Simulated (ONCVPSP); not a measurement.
**Pseudopotential generation for Pa: ONCV, PBE**

Do these settings give a usable potential? It is generated, then checked for transferability, scattering, ghosts and hardness.

The numbers are computed with ONCVPSP 4.0.1 (PBE, scalar-relativistic, spin-unpolarised reference atom).

### Step 1. The atom and the settings

The settings as typed:

| Item | Value |
| --- | --- |
| element | protactinium (Pa, Z = 91) |
| type | optimised norm-conserving Vanderbilt (ONCV) |
| frozen core | [Rn] |
| valence charge | 5 |
| reference configuration | 5f2 6d1 7s0.5 (charge +1.5) |
| partial waves | 7s: rc 2.65 bohr, ncon 3, nbas 7, qcut 2.1 1/bohr, 2 projectors, debl 3.8 Ha; p scattering state at 0.02 Ha: rc 4.25 bohr, ncon 5, nbas 8, qcut 1.6 1/bohr, 2 projectors, debl 3.2 Ha; 6d: rc 4.00 bohr, ncon 5, nbas 9, qcut 3.4 1/bohr, 1 projector; 5f: rc 1.95 bohr, ncon 4, nbas 9, qcut 8.3 1/bohr, 1 projector |
| local potential | polynomial inside 1.65 bohr (lpopt 3, dvloc0 6 Ha) |
| core correction | not asked for |

The nodes and maxima of the atom's own shells, from an earlier all-electron run, set the scale for the radii.

All-electron outer shells of the reference configuration (PBE, scalar-relativistic, ld1.x):

```tsv
shell	level (eV)	outermost node (bohr)	outermost maximum (bohr)
6p	-31.68	0.91	1.65
7s	-11.81	1.78	3.33
5f	-11.56	0.45	1.11
6d	-10.82	1.10	2.37
7p	-7.58	2.22	4.32
```

### Step 2. The generation run

Input file Pa.dat:

```
# ATOM AND REFERENCE CONFIGURATION
# atsym  z   nc   nv     iexc    psfile
  Pa 91.00   15    3        4      upf
#
#   n    l    f
    1    0    2.00
    2    0    2.00
    2    1    6.00
    3    0    2.00
    3    1    6.00
    3    2   10.00
    4    0    2.00
    4    1    6.00
    4    2   10.00
    4    3   14.00
    5    0    2.00
    5    1    6.00
    5    2   10.00
    6    0    2.00
    6    1    6.00
    5    3    2.00
    6    2    1.00
    7    0    0.50
#
# PSEUDOPOTENTIAL AND OPTIMIZATION
# lmax
    3
#
#   l,   rc,      ep,       ncon, nbas, qcut
    0    2.65    0.00    3    7    2.10
    1    4.25    0.02    5    8    1.60
    2    4.00    0.00    5    9    3.40
    3    1.95    0.00    4    9    8.30
#
# LOCAL POTENTIAL
# lloc, lpopt,  rc(5),   dvloc0
    4    3    1.65    6.00
#
# VANDERBILT-KLEINMAN-BYLANDER PROJECTORs
# l, nproj, debl
    0    2    3.80
    1    2    3.20
    2    1    1.20
    3    1    1.10
#
# MODEL CORE CHARGE
# icmod, fcfact, rcfact
    0    0.00    0.00
#
# LOG DERIVATIVE ANALYSIS
# epsh1, epsh2, depsh
   -2.00    5.00    0.02
#
# OUTPUT GRID
# rlmax, drl
    6.00    0.01
#
# TEST CONFIGURATIONS
# ncnf
    4
# nvcnf
#   n    l    f
    3
    5    3    2.00
    6    2    1.00
    7    0    2.00
#
    3
    5    3    2.00
    6    2    1.00
    7    0    1.00
#
    3
    5    3    2.00
    6    2    1.00
    7    0    0.00
#
    4
    5    3    2.00
    6    2    1.00
    7    0    0.00
    7    1    1.00
#
```

Started as:

```bash
$ oncvpsp.x < Pa.dat > Pa.out
```

Output in Pa.out (without the consistency checks and plot data):

```text
ONCVPSP  (Optimized Norm-Conservinng Vanderbilt PSeudopotential)
scalar-relativistic version 4.0.1

#   n    l    f        energy (Ha)
    1    0    2.00    -4.1550286E+03
    2    0    2.00    -7.7389625E+02
    2    1    6.00    -6.4494959E+02
    3    0    2.00    -1.9488801E+02
    3    1    6.00    -1.5901061E+02
    3    2   10.00    -1.2746833E+02
    4    0    2.00    -4.9541090E+01
    4    1    6.00    -3.7822811E+01
    4    2   10.00    -2.5883044E+01
    4    3   14.00    -1.3162205E+01
    5    0    2.00    -1.1169259E+01
    5    1    6.00    -7.5776749E+00
    5    2   10.00    -3.7626668E+00
    6    0    2.00    -2.0205653E+00
    6    1    6.00    -1.1642724E+00
    5    3    2.00    -4.2502853E-01
    6    2    1.00    -3.9771890E-01
    7    0    0.50    -4.3393434E-01

Reference configufation results
  iterations    27
  all-electron total energy (Ha)   -2.72054780D+04

Begin loop to  construct optimized pseudo wave functions
and semi-local pseudopoentials for all angular momenta

   Wellstate for l =  0  n = 10
     eigenvalue =   3.3661
     asymptotic potential =   3.8661
     half-point radius =  4.5327

Calculating optimized projector #   1

 for l=   0

    Fraction of norm inside rc  0.160103
    Optimizing pswf for qcut=   2.10 a_B^-1,  ecut=   2.20 Ha
    Residual kinetic energy error=  7.51D-03 Ha

    Energy error per electron        Cutoff
         Ha          eV             Ha
         0.01000     0.27211        1.56
         0.00100     0.02721       19.53
         0.00010     0.00272       24.68
         0.00001     0.00027       35.28

Calculating optimized projector #   2

 for l=   0

    Fraction of norm inside rc  0.096488
    Optimizing pswf for qcut=   2.10 a_B^-1,  ecut=   2.20 Ha
    Residual kinetic energy error=  3.34D-01 Ha

    Energy error per electron        Cutoff
         Ha          eV             Ha
         0.01000     0.27211       28.94
         0.00100     0.02721       34.93
         0.00010     0.00272       48.31
         0.00001     0.00027       78.26

WARNING wellstate: moderately localized bound state found for n= 7 l=  1
WARNING scattering state with energy  0.05000000
WARNING will be used for the first projector

   Wellstate for l =  1  n =  8
     eigenvalue =   0.0500
     asymptotic potential =   0.5500
     half-point radius =  8.6379

   Wellstate for l =  1  n = 12
     eigenvalue =   3.2500
     asymptotic potential =   3.7500
     half-point radius =  7.1321

Calculating optimized projector #   1

 for l=   1

    Fraction of norm inside rc  0.274066
    Optimizing pswf for qcut=   1.60 a_B^-1,  ecut=   1.28 Ha
    Residual kinetic energy error=  9.49D-03 Ha

    Energy error per electron        Cutoff
         Ha          eV             Ha
         0.01000     0.27211        1.27
         0.00100     0.02721        3.67
         0.00010     0.00272        8.32
         0.00001     0.00027       10.15

Calculating optimized projector #   2

 for l=   1

    Fraction of norm inside rc  0.155888
    Optimizing pswf for qcut=   1.60 a_B^-1,  ecut=   1.28 Ha
    Residual kinetic energy error=  9.06D-01 Ha

    Energy error per electron        Cutoff
         Ha          eV             Ha
         0.01000     0.27211        6.99
         0.00100     0.02721       10.57
         0.00010     0.00272       13.13
         0.00001     0.00027       17.53

Calculating optimized projector #   1

 for l=   2

    Fraction of norm inside rc  0.850887
    Optimizing pswf for qcut=   3.40 a_B^-1,  ecut=   5.79 Ha
    Residual kinetic energy error=  1.22D-05 Ha

    Energy error per electron        Cutoff
         Ha          eV             Ha
         0.01000     0.27211        3.15
         0.00100     0.02721        4.21
         0.00010     0.00272        5.12
         0.00001     0.00027        6.01

Calculating optimized projector #   1

 for l=   3

    Fraction of norm inside rc  0.764063
    Optimizing pswf for qcut=   8.30 a_B^-1,  ecut=  34.45 Ha
    Residual kinetic energy error=  1.15D-05 Ha

    Energy error per electron        Cutoff
         Ha          eV             Ha
         0.01000     0.27211       24.12
         0.00100     0.02721       28.30
         0.00010     0.00272       31.48
         0.00001     0.00027       35.81

Construct Vanderbilt / Kleinmman-Bylander projectors

B matrix Hermiticity error, ll=   0
   1   2    1.7373E-04

  Orthonormal projector coefficients  7.4289E+00  1.8893E+00

B matrix Hermiticity error, ll=   1
   1   2   -7.4353E-05

  Orthonormal projector coefficients  4.0365E+00  9.7436E-01

Pseudoatom total energy   -3.704447

Diagnostic tests using Vanderbilt-Kleinman-Bylander pseudopotentials
  1 or more projectors used as specified by nproj input data

   l    rcore       rmatch      e in        delta e   norm test  slope test

   0   2.6565037   2.7371609  -0.4339343  -0.0000265   0.9999344   1.0002300
   0   2.6565037   2.7371609   3.3660657   0.0001302   1.0001632   1.0001632

   1   4.2613863   4.3907712   0.0500000   0.0000001   1.0000259   1.0000259
   1   4.2613863   4.3907712   3.2500000   0.0000494   1.0000237   1.0000237

   2   4.0139420   4.1358140  -0.3977189  -0.0000002   0.9999989   1.0000021

   3   1.9580033   2.0174525  -0.4250285   0.0000012   1.0000025   0.9999970

 Testing for bound ghosts
   n   l    E NL Schr. Eq   E Basis Diag.   E Cutoff

   1   0       -0.433961       -0.430848     36.64

   2   1       -0.283471       -0.283358     17.06

   3   2       -0.397719       -0.397642     21.45

   4   3       -0.425027       -0.424130    101.43

 Testing for highly-localized positive-energy ghosts
       l    <radius>/rc     E Basis Diag.   E Cutoff

       1        0.724913        2.589764     17.06  WARNING - GHOST(+)

Test configuration 0

   n   l     f        eae           eps        diff
   1   0  2.0000-4155.02859328
   2   0  2.0000 -773.89624753
   2   1  6.0000 -644.94959102
   3   0  2.0000 -194.88801430
   3   1  6.0000 -159.01060508
   3   2 10.0000 -127.46833219
   4   0  2.0000  -49.54109039
   4   1  6.0000  -37.82281132
   4   2 10.0000  -25.88304450
   4   3 14.0000  -13.16220453
   5   0  2.0000  -11.16925871
   5   1  6.0000   -7.57767494
   5   2 10.0000   -3.76266677
   6   0  2.0000   -2.02056533
   6   1  6.0000   -1.16427236
   5   3  2.0000   -0.42502853   -0.42502732    1.21D-06
   6   2  1.0000   -0.39771890   -0.39771907   -1.78D-07
   7   0  0.5000   -0.43393434   -0.43396084   -2.65D-05

    Total energies and differences
      AE_ref= -2.72054780D+04  AE_tst= -2.72054780D+04  dif=  0.00D+00
      PS_ref= -3.70444696D+00  PS_tst= -3.70444696D+00  dif=  2.93D-14
      PSP excitation error= -2.93D-14

Test configuration 1

   n   l     f        eae           eps        diff
   1   0  2.0000-4154.68530992
   2   0  2.0000 -773.55449101
   2   1  6.0000 -644.60780147
   3   0  2.0000 -194.54688727
   3   1  6.0000 -158.66947650
   3   2 10.0000 -127.12722405
   4   0  2.0000  -49.19985823
   4   1  6.0000  -37.48158467
   4   2 10.0000  -25.54185322
   4   3 14.0000  -12.82108057
   5   0  2.0000  -10.82828321
   5   1  6.0000   -7.23668636
   5   2 10.0000   -3.42168886
   6   0  2.0000   -1.67849623
   6   1  6.0000   -0.82314797
   5   3  2.0000   -0.08632579   -0.08588967    4.36D-04
   6   2  1.0000   -0.08694001   -0.08889179   -1.95D-03
   7   0  2.0000   -0.15294154   -0.15706529   -4.12D-03

    Total energies and differences
      AE_ref= -2.72054780D+04  AE_tst= -2.72059121D+04  dif= -4.34D-01
      PS_ref= -3.70444696D+00  PS_tst= -4.14430467D+00  dif= -4.40D-01
      PSP excitation error=  5.72D-03

Test configuration 2

   n   l     f        eae           eps        diff
   1   0  2.0000-4154.90484182
   2   0  2.0000 -773.77307623
   2   1  6.0000 -644.82640850
   3   0  2.0000 -194.76509858
   3   1  6.0000 -158.88768961
   3   2 10.0000 -127.34542134
   4   0  2.0000  -49.41815197
   4   1  6.0000  -37.69987797
   4   2 10.0000  -25.76012630
   4   3 14.0000  -13.03931303
   5   0  2.0000  -11.04646966
   5   1  6.0000   -7.45489924
   5   2 10.0000   -3.63992666
   6   0  2.0000   -1.89764800
   6   1  6.0000   -1.04214808
   5   3  2.0000   -0.30351934   -0.30369234   -1.73D-04
   6   2  1.0000   -0.28714305   -0.28918945   -2.05D-03
   7   0  1.0000   -0.33524932   -0.33903617   -3.79D-03

    Total energies and differences
      AE_ref= -2.72054780D+04  AE_tst= -2.72056700D+04  dif= -1.92D-01
      PS_ref= -3.70444696D+00  PS_tst= -3.89767533D+00  dif= -1.93D-01
      PSP excitation error=  1.22D-03

Test configuration 3

   n   l     f        eae           eps        diff
   1   0  2.0000-4155.16060262
   2   0  2.0000 -774.02761036
   2   1  6.0000 -645.08096444
   3   0  2.0000 -195.01908054
   3   1  6.0000 -159.14167013
   3   2 10.0000 -127.59939485
   4   0  2.0000  -49.67216155
   4   1  6.0000  -37.95387320
   4   2 10.0000  -26.01408743
   4   3 14.0000  -13.29321723
   5   0  2.0000  -11.30010344
   5   1  6.0000   -7.70848227
   5   2 10.0000   -3.89339336
   6   0  2.0000   -2.15114601
   6   1  6.0000   -1.29344653
   5   3  2.0000   -0.55399868   -0.55305106    9.48D-04
   6   2  1.0000   -0.51443198   -0.50902971    5.40D-03

    Total energies and differences
      AE_ref= -2.72054780D+04  AE_tst= -2.72052355D+04  dif=  2.43D-01
      PS_ref= -3.70444696D+00  PS_tst= -3.46374316D+00  dif=  2.41D-01
      PSP excitation error=  1.85D-03

Test configuration 4

   n   l     f        eae           eps        diff
   1   0  2.0000-4154.95304543
   2   0  2.0000 -773.82088770
   2   1  6.0000 -644.87419312
   3   0  2.0000 -194.81280510
   3   1  6.0000 -158.93539209
   3   2 10.0000 -127.39312309
   4   0  2.0000  -49.46595890
   4   1  6.0000  -37.74768067
   4   2 10.0000  -25.80791749
   4   3 14.0000  -13.08708344
   5   0  2.0000  -11.09422157
   5   1  6.0000   -7.50261963
   5   2 10.0000   -3.68761086
   6   0  2.0000   -1.94595131
   6   1  6.0000   -1.08910938
   5   3  2.0000   -0.34991121   -0.35475812   -4.85D-03
   6   2  1.0000   -0.32292817   -0.32241052    5.18D-04
   7   1  1.0000   -0.21961547   -0.22658682   -6.97D-03

    Total energies and differences
      AE_ref= -2.72054780D+04  AE_tst= -2.72055278D+04  dif= -4.97D-02
      PS_ref= -3.70444696D+00  PS_tst= -3.76021932D+00  dif= -5.58D-02
      PSP excitation error=  6.03D-03
```

Wall time 6.7 s (1 thread, shared host).

The projector energies used in the p channel were 0.050, 3.250 Ha; the program set a typed value aside.

All-electron and pseudo partial waves u(r) = r·R(r), from the program's wave files:

```csv
r (bohr),7s AE,7s PS
0.213,-0.1105,0.0110
0.425,0.1123,0.0320
0.638,0.1603,0.0592
0.850,-0.0977,0.0842
1.062,-0.2857,0.1122
1.275,-0.3118,0.1553
1.488,-0.2177,0.2098
1.700,-0.0650,0.2577
1.912,0.1015,0.2932
2.125,0.2557,0.3349
2.338,0.3840,0.4011
2.550,0.4817,0.4823
2.762,0.5503,0.5503
2.975,0.5931,0.5931
3.188,0.6138,0.6138
3.400,0.6166,0.6166
3.613,0.6055,0.6054
3.825,0.5840,0.5839
4.038,0.5549,0.5549
4.250,0.5210,0.5210
4.462,0.4842,0.4842
4.675,0.4459,0.4459
4.888,0.4075,0.4075
5.100,0.3701,0.3701
5.313,0.3340,0.3340
5.525,0.3000,0.3000
```

### Step 3. The configuration tests of the same run

The tests as a table, with energies relative to 5f2 6d1 7s0.5.

| valence configuration | charge | ΔE all-electron (eV) | error AE − PS (meV) |
| --- | --- | --- | --- |
| 5f2 6d1 7s2 | 0 | -11.813 | +156 |
| 5f2 6d1 7s1 | +1 | -5.225 | +33 |
| 5f2 6d1 7s0 | +2 | 6.600 | +50 |
| 5f2 6d1 7s0 7p1 | +1 | -1.354 | +164 |

### Step 4. Scattering by logarithmic derivatives

Taken from the files of the generation run. The phase is arctan(r·R′/R) of the radial function R, unwrapped, with energies in Ha. A pole is an energy at which the radial function vanishes at the test radius. The pseudo phase is shifted by a multiple of π to meet the all-electron one at the reference energy. Levels narrower than the energy grid can be missing from the poles. The last column is the largest difference on the grid between −0.5 and +0.5 Ha.

| channel | radius (bohr) | reference (Ha) | poles AE | poles PS | window around the reference with phases within 0.05 rad (Ha) | largest difference near zero (rad) |
| --- | --- | --- | --- | --- | --- | --- |
| s | 2.69 | -0.43 | -1.92, 1.83 | 1.03, 2.40 | -1.1 to -0.2 | 0.103 |
| p | 4.31 | 0.05 | -1.16, 0.24, 2.07, 4.64 | 0.23, 1.68, 2.68, 4.49 | -0.2 to 0.5 | 0.155 |
| d | 4.06 | -0.40 | -0.27, 1.18, 3.48 | -0.27, 1.13, 3.02 | below 0.3 | 0.034 |
| f | 1.98 | -0.43 | 0.09 | 0.11 | below 0.8 | 0.019 |

Phases (rad) along the scan:

```csv
E (Ha),p AE,p PS,d AE,d PS
-1.98,1.417,-1.724,1.413,1.413
-1.62,1.389,-1.750,1.387,1.387
-1.26,1.316,-1.793,1.344,1.344
-0.90,-1.859,-1.889,1.245,1.245
-0.54,-2.219,-2.296,0.377,0.376
-0.18,-4.302,-4.320,-1.690,-1.691
0.18,-4.682,-4.684,-2.483,-2.507
0.54,-4.843,-4.895,-4.414,-4.428
0.90,-5.443,-7.292,-4.637,-4.647
1.26,-7.588,-7.757,-4.731,-4.747
1.62,-7.771,-7.844,-4.828,-4.885
1.98,-7.840,-7.906,-5.142,-6.533
2.34,-7.894,-8.033,-7.459,-7.696
2.70,-7.971,-11.018,-7.732,-7.804
3.06,-8.302,-11.413,-7.805,-7.859
3.42,-10.688,-13.824,-7.848,-7.914
3.78,-10.892,-14.031,-7.886,-8.023
4.14,-10.950,-14.094,-7.935,-9.369
4.50,-10.984,-14.138,-8.051,-10.812
4.86,-11.013,-14.200,-9.527,-10.918
```

### Step 5. Convergence and ghost test

Read off the output, the cutoffs (Ha) at which the residual kinetic energy of the hardest occupied pseudo-wave falls to 1 and 0.1 mHa per electron: 28 Ha and 31 Ha.

The program's own ghost test: no bound ghost flagged; GHOST(+) flagged for p at 70.5 eV.

Cutoff (Ha) at which the first wave of each channel reaches a given error (Ha per electron):

```csv
error,s,p,d,f
1.0e-02,1.6,1.3,3.2,24.1
3.2e-03,8.3,1.8,3.7,26.3
1.0e-03,19.5,3.7,4.2,28.3
3.2e-04,22.5,6.8,4.7,29.9
1.0e-04,24.7,8.3,5.1,31.5
3.2e-05,27.9,9.2,5.6,33.5
1.0e-05,35.3,10.2,6.0,35.8
```

### Step 6. Summary of results

| quantity | value |
| --- | --- |
| cutoffs for 1 and 0.1 mHa per electron, occupied waves | 28 Ha and 31 Ha |
| bound ghosts | none found |
| GHOST(+) flags | p at 70 eV |
| largest test error (AE − PS) | +164 meV, for 5f2 6d1 7s0 7p1 |
| largest phase difference near zero energy, channels read | 0.155 rad |
| projector energies reset by the program | p: 0.050, 3.250 Ha |

**Reading.** The worst unpolarised test, 5f2 6d1 7s0 7p1, is off by 164 meV on 1.4 eV; by total energies transferability rates as poor. It counts as of middling hardness, with 28 Ha needed at the looser tolerance. At the looser tolerance the 5f wave is the slowest; 7s needs 20 Ha. It is free of bound ghosts as far as tested. Near zero energy the largest phase difference among the channels read is 0.15 rad, in the p channel. The program also flags highly localised states, GHOST(+) (p). These are tests on the free atom; a crystal test is still owed.
